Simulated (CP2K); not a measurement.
# C10H22O (SMILES CCCCCCCCCCO) at IPEA1-xTB

Aim: the energy difference between two shapes of C10H22O at IPEA1-xTB, from 2 runs. 

The results are computed with CP2K 2026.2.

4 further runs of the same task are left out: 2 that didn't finish, 2 set aside as unsound or not needed.

## (1) Starting point

C10H22O has 33 atoms, charge 0, and is taken as a singlet. SMILES: `CCCCCCCCCCO`. The coordinates come from a GFN2-xTB relaxation. This is one conformer, not always the lowest.

Some bond lengths: C1–C2 1.524 Å, C2–C3 1.529 Å, C3–C4 1.528 Å, C4–C5 1.530 Å, C5–C6 1.530 Å, C6–C7 1.527 Å, C7–C8 1.530 Å, C8–C9 1.529 Å, C9–C10 1.529 Å, C10–O11 1.409 Å, C1–H12 1.088 Å, C1–H13 1.088 Å, C1–H14 1.087 Å, C2–H15 1.093 Å, C2–H16 1.093 Å, C3–H17 1.091 Å. Some angles: C1–C2–C3 113.1°, C2–C3–C4 113.0°, C3–C4–C5 113.2°, C4–C5–C6 114.7°, C5–C6–C7 113.0°, C6–C7–C8 113.2°, C7–C8–C9 114.7°, C8–C9–C10 113.3°, C9–C10–O11 112.5°, C1–C2–H15 108.7°.

## (2) Energy and gradient at IPEA1-xTB

The input, run.inp:

```
&GLOBAL
  PROJECT_NAME run
  RUN_TYPE ENERGY_FORCE
  PRINT_LEVEL MEDIUM
&END GLOBAL
&FORCE_EVAL
  METHOD QS
  &DFT
    CHARGE 0
    MULTIPLICITY 1
    &QS
      METHOD XTB
      EPS_DEFAULT 1.0E-10
      &XTB
        GFN_TYPE TBLITE
        &TBLITE
          METHOD IPEA1
        &END TBLITE
        CHECK_ATOMIC_CHARGES F
      &END XTB
    &END QS
    &POISSON
      PERIODIC NONE
      POISSON_SOLVER ANALYTIC
    &END POISSON
    &SCF
      SCF_GUESS ATOMIC
      EPS_SCF 1.0E-06
      MAX_SCF 150
      ADDED_MOS 4
      &DIAGONALIZATION
        ALGORITHM STANDARD
      &END DIAGONALIZATION
      &MIXING
        METHOD DIRECT_P_MIXING
        ALPHA 0.4
      &END MIXING
      &SMEAR ON
        METHOD FERMI_DIRAC
        ELECTRONIC_TEMPERATURE [K] 300
      &END SMEAR
    &END SCF
    &PRINT
      &MOMENTS
        PERIODIC F
        REFERENCE COM
        MAX_MOMENT 1
      &END MOMENTS
      &MO ON
        ENERGIES T
        OCCUPATION_NUMBERS T
        NDIGITS 6
        &EACH
          QS_SCF 0
        &END EACH
        ADD_LAST NUMERIC
      &END MO
      &HIRSHFELD OFF
      &END HIRSHFELD
    &END PRINT
  &END DFT
  &SUBSYS
    &CELL
      ABC [angstrom] 19.3 16.7 20.1
      PERIODIC NONE
    &END CELL
    &COORD
      C     -0.066460    -0.075740     3.559150
      C     -0.717710     1.217300     3.081900
      C     -0.883510     1.279200     1.563140
      C     -1.899030     0.269230     1.031750
      C     -2.233390     0.473100    -0.447040
      C     -1.047550     0.307270    -1.398980
      C     -0.443630    -1.095140    -1.361830
      C      0.569960    -1.343240    -2.480150
      C      1.779620    -0.408340    -2.466560
      C      2.612260    -0.516390    -1.188830
      O      3.763050     0.296170    -1.223710
      H      0.894420    -0.220340     3.069370
      H      0.099950    -0.040960     4.633590
      H     -0.697350    -0.934020     3.342800
      H     -0.098570     2.060050     3.399000
      H     -1.695000     1.328800     3.557760
      H      0.089470     1.109270     1.098850
      H     -1.212420     2.284410     1.287000
      H     -1.528930    -0.744970     1.181820
      H     -2.823890     0.368690     1.606380
      H     -3.012540    -0.240520    -0.728210
      H     -2.645200     1.477110    -0.578760
      H     -0.285510     1.046730    -1.154360
      H     -1.393110     0.513800    -2.415540
      H      0.035000    -1.269110    -0.398230
      H     -1.248940    -1.827150    -1.465650
      H      0.065920    -1.236310    -3.443960
      H      0.923430    -2.375250    -2.406380
      H      2.419990    -0.660550    -3.318480
      H      1.459290     0.626440    -2.594550
      H      2.045920    -0.163020    -0.325670
      H      2.890200    -1.567520    -1.015950
      H      4.284270     0.060980    -1.999650
    &END COORD
    &TOPOLOGY
      &CENTER_COORDINATES
      &END CENTER_COORDINATES
    &END TOPOLOGY
  &END SUBSYS
  &PRINT
    &FORCES ON
    &END FORCES
  &END PRINT
&END FORCE_EVAL
```

Started as:

```console
$ OMP_NUM_THREADS=1 cp2k.psmp run.inp > run.out
```

Log:

```text
CP2K| version string:                                       CP2K version 2026.2
[...]
 GLOBAL| Method name                                                        CP2K
[...]
 GLOBAL| Run type                                                   ENERGY_FORCE
[...]
                             - Atoms:                                         33
[...]
                             - Spherical basis functions:                     99
[...]
 Number of electrons:                                                         68
[...]
  *** SCF run converged in    14 steps ***
[...]
  Fermi energy:                                                -0.25594849310044
[...]
 TB_DIPOLE| Moment [Debye]         -0.68090199      -0.75843751      -0.75220138
 TB_DIPOLE| Derivative [a.u.]       0.00000000       0.00000000       0.00000000
[...]
 ENERGY| Total FORCE_EVAL ( QS ) energy [hartree]            -41.396452029600383
 FORCES| Atomic forces [hartree/bohr]
 FORCES|   Atom     x               y               z               |f|
 FORCES|      1 -1.66180995E-03  3.05394280E-03 -2.65538540E-03   4.37484292E-03
 FORCES|      2 -8.53314473E-04 -1.65047788E-03  8.28395080E-05   1.85986161E-03
 FORCES|      3  5.44008733E-04 -1.03691961E-03  7.09837944E-05   1.17310974E-03
 FORCES|      4  6.36699453E-04  1.82784142E-04 -1.69748670E-03   1.82215733E-03
 FORCES|      5  9.22579271E-04 -3.12402952E-04  1.89564984E-04   9.92311946E-04
 FORCES|      6 -6.37443148E-04 -4.38666230E-04  1.79553706E-03   1.95517651E-03
 FORCES|      7  1.04510622E-03  7.74785012E-04 -8.00775216E-04   1.52767135E-03
 FORCES|      8  7.05396314E-04  1.93403691E-03  3.09630478E-04   2.08181501E-03
 FORCES|      9  2.49870935E-04 -5.51530441E-04  6.17338876E-04   8.64713016E-04
 FORCES|     10  2.73693842E-03  1.69804598E-03  4.76278003E-03   5.74963179E-03
 FORCES|     11 -3.59302137E-03 -4.21500907E-04 -4.16874555E-03   5.51959284E-03
 FORCES|     12  3.25970685E-03 -8.19932329E-04 -1.86249765E-03   3.84276922E-03
 FORCES|     13  3.76538856E-04  6.11888574E-04  3.81954973E-03   3.88653435E-03
[...]
```

It took 0.94 s on 1 thread of Intel Xeon 6975P-C (Granite Rapids), shared host; peak memory 0.19 GiB.

## (3) The distorted shape, same level

The input, molecule.inp:

```
&GLOBAL
    PROJECT_NAME molecule
    RUN_TYPE ENERGY_FORCE
    PRINT_LEVEL MEDIUM
&END GLOBAL

&FORCE_EVAL
    METHOD QS
    &DFT
        &QS
            METHOD XTB
            EPS_DEFAULT 1.0E-10
            &XTB
                GFN_TYPE TBLITE
                &TBLITE
                    METHOD IPEA1
                &END TBLITE
                CHECK_ATOMIC_CHARGES F
            &END XTB
        &END QS
        &POISSON
            PERIODIC NONE
            POISSON_SOLVER ANALYTIC
        &END POISSON
        &SCF
            SCF_GUESS ATOMIC
            EPS_SCF 1.0E-06
            MAX_SCF 150
            ADDED_MOS 4
            &DIAGONALIZATION
                ALGORITHM STANDARD
            &END DIAGONALIZATION
            &MIXING
                METHOD DIRECT_P_MIXING
                ALPHA 0.4
            &END MIXING
            &SMEAR ON
                METHOD FERMI_DIRAC
                ELECTRONIC_TEMPERATURE [K] 300
            &END SMEAR
        &END SCF
        &PRINT
            &MOMENTS
                PERIODIC F
                REFERENCE COM
                MAX_MOMENT 1
            &END MOMENTS
            &MO ON
                ENERGIES T
                OCCUPATION_NUMBERS T
                NDIGITS 6
                &EACH
                    QS_SCF 0
                &END EACH
                ADD_LAST NUMERIC
            &END MO
            &HIRSHFELD OFF
            &END HIRSHFELD
        &END PRINT
    &END DFT
    &SUBSYS
        &CELL
            ABC 19.3 16.6 20
            PERIODIC NONE
        &END CELL
        &COORD
            C     -0.056551    -0.134145     3.611863
            C     -0.705732     1.211125     3.070703
            C     -0.866999     1.327812     1.569202
            C     -1.820401     0.255977     1.073576
            C     -2.213864     0.417858    -0.433705
            C     -1.062856     0.282986    -1.414885
            C     -0.420637    -1.092057    -1.343955
            C      0.534344    -1.347885    -2.506419
            C      1.811389    -0.469704    -2.509813
            C      2.584956    -0.507276    -1.208282
            O      3.751103     0.305137    -1.321509
            H      0.820153    -0.230406     3.208070
            H      0.019365    -0.038837     4.626194
            H     -0.645348    -1.006527     3.358231
            H     -0.037681     2.098591     3.390868
            H     -1.681799     1.362394     3.567419
            H      0.045929     1.065693     1.209707
            H     -1.227948     2.304619     1.290450
            H     -1.548132    -0.797713     1.161145
            H     -2.877354     0.331713     1.674041
            H     -3.009067    -0.214939    -0.736669
            H     -2.586494     1.490674    -0.584799
            H     -0.176082     0.970503    -1.166249
            H     -1.407243     0.527952    -2.330185
            H      0.049528    -1.312926    -0.417078
            H     -1.287593    -1.832809    -1.498744
            H      0.105438    -1.268182    -3.421840
            H      0.879907    -2.320330    -2.368189
            H      2.324272    -0.670981    -3.288774
            H      1.550519     0.663548    -2.627700
            H      2.084233    -0.138786    -0.431559
            H      2.810218    -1.497654    -0.880101
            H      4.333790     0.001639    -2.077764
        &END COORD
        &TOPOLOGY
            &CENTER_COORDINATES
            &END CENTER_COORDINATES
        &END TOPOLOGY
    &END SUBSYS
    &PRINT
        &FORCES ON
        &END FORCES
    &END PRINT
&END FORCE_EVAL
```

Started as:

```console
$ OMP_NUM_THREADS=1 cp2k.psmp molecule.inp > molecule.out
```

Log:

```text
CP2K| version string:                                       CP2K version 2026.2
[...]
 GLOBAL| Method name                                                        CP2K
[...]
 GLOBAL| Run type                                                   ENERGY_FORCE
[...]
                             - Atoms:                                         33
[...]
                             - Spherical basis functions:                     99
[...]
 Number of electrons:                                                         68
[...]
  *** SCF run converged in    14 steps ***
[...]
  Fermi energy:                                                -0.25759960082354
[...]
 TB_DIPOLE| Moment [Debye]         -0.45617538      -0.98448830      -0.71908444
 TB_DIPOLE| Derivative [a.u.]       0.00000000       0.00000000       0.00000000
[...]
 ENERGY| Total FORCE_EVAL ( QS ) energy [hartree]            -41.277937464393190
 FORCES| Atomic forces [hartree/bohr]
 FORCES|   Atom     x               y               z               |f|
 FORCES|      1 -1.37823584E-01  5.01593024E-02 -2.67634759E-02   1.49089166E-01
 FORCES|      2  1.44886625E-02  1.87657577E-02  4.14459932E-02   4.77477262E-02
 FORCES|      3 -5.57475845E-02 -3.22043467E-02  3.46318429E-02   7.31045666E-02
 FORCES|      4 -9.89818590E-02 -4.97750156E-03 -9.09811908E-03   9.95236641E-02
 FORCES|      5  1.64602261E-02  7.27850469E-02  2.01713866E-02   7.73012738E-02
 FORCES|      6  7.63848397E-02 -1.33485672E-04  9.83792363E-02   1.24551739E-01
 FORCES|      7 -5.49082941E-02 -2.71748515E-02 -4.96599219E-02   7.88638140E-02
 FORCES|      8  4.28034259E-02  3.90074543E-02  7.18533204E-02   9.22855049E-02
 FORCES|      9 -1.20973240E-01  9.19427293E-02  1.29383304E-01   1.99569611E-01
 FORCES|     10  6.34686768E-02 -1.40086042E-02 -7.34148033E-02   9.80522681E-02
 FORCES|     11  1.82605190E-02 -1.46292811E-02 -2.37097567E-02   3.33108839E-02
 FORCES|     12  1.36381521E-01 -1.58130563E-02 -6.11956810E-02   1.50315946E-01
 FORCES|     13  3.57006902E-03  3.11034279E-03  7.25558441E-02   7.27101790E-02
[...]
```

Wall time 0.98 s (1 thread of Intel Xeon 6975P-C (Granite Rapids), shared host); peak memory 0.19 GiB.

## (4) What came out

At IPEA1-xTB:

| quantity | value |
| --- | --- |
| first shape: total energy | -41.39645 Eh |
| first shape: dipole moment (from atomic charges alone) | 1.27 D |
| first shape: HOMO energy | -11.84 eV |
| first shape: LUMO energy | -6.10 eV |
| first shape: HOMO–LUMO gap | 5.74 eV |
| first shape: largest force on an atom | 0.296 eV/Å |
| distorted shape: total energy | -41.27794 Eh |
| distorted shape: dipole moment (from atomic charges alone) | 1.30 D |
| distorted shape: HOMO energy | -11.84 eV |
| distorted shape: LUMO energy | -6.15 eV |
| distorted shape: HOMO–LUMO gap | 5.69 eV |
| distorted shape: largest force on an atom | 10.262 eV/Å |
| energy change with the atoms displaced | 3.225 eV |

In words: With the atoms displaced the energy rises by 3.22 eV (311 kJ/mol). The first shape isn't relaxed at this level, so the change isn't measured from a minimum. The largest force (first shape) is 0.30 eV/Å: the shape isn't a stationary point for this species at this level. The dipole (first shape) comes from point charges on the atoms alone, without atomic dipoles, so it is partial. The dipole (distorted shape) comes from point charges on the atoms alone, without atomic dipoles, so it is partial.
